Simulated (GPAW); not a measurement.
The system is MoSe.

```xyz
2
Lattice="3.5002 0.0000 0.0000 0.0000 3.5002 0.0000 0.0000 0.0000 3.5002" Properties=species:S:1:pos:R:3 pbc="T T T"
Mo    0.0000    0.0000    0.0000
Se    1.7501    1.7501    1.7501
```

The cell was built by a generator and needn't be a form met in nature.

Base run:

```yaml
Program: GPAW 26.7.0
Functional: LDA
Potentials_or_basis: the program's PAW data sets (release 1.2.1) made for this functional
Cutoff: 600 eV
Basis: pw
k_mesh: 8 × 8 × 8
Occupations: fermi-dirac, width 0.05 eV
Spin: no spin polarisation
Hubbard_terms: Mo d U = 1 eV
```

Its results: band gap on the k mesh none (metal or under the smearing width); pressure -31.9 GPa.

Task: After a change of settings the same cell gave: band gap on the k mesh 0.97 eV, indirect (least direct gap 2.10 eV); pressure -10.3 GPa. Which change was it?
A. hubbard terms from Mo d U = 1 eV to Mo d U = 2 eV
B. hubbard terms from Mo d U = 1 eV to Mo d U = 6 eV
C. hubbard terms from Mo d U = 1 eV to none

Result: B.

Caveats: the pressure on the cell as given is tens of GPa (some runs); U without spin polarisation on a metal has little footing (some runs).

Runs at the PBE level aren't shown here.

Wall times with 2 atoms in the input: LDA single point, 15 s; LDA+U single point (5 runs), 15 to 24 s each. They ran on one thread of Arm Neoverse V1. This isn't a like-for-like benchmark. The hosts were shared with other jobs, which can slow a run.
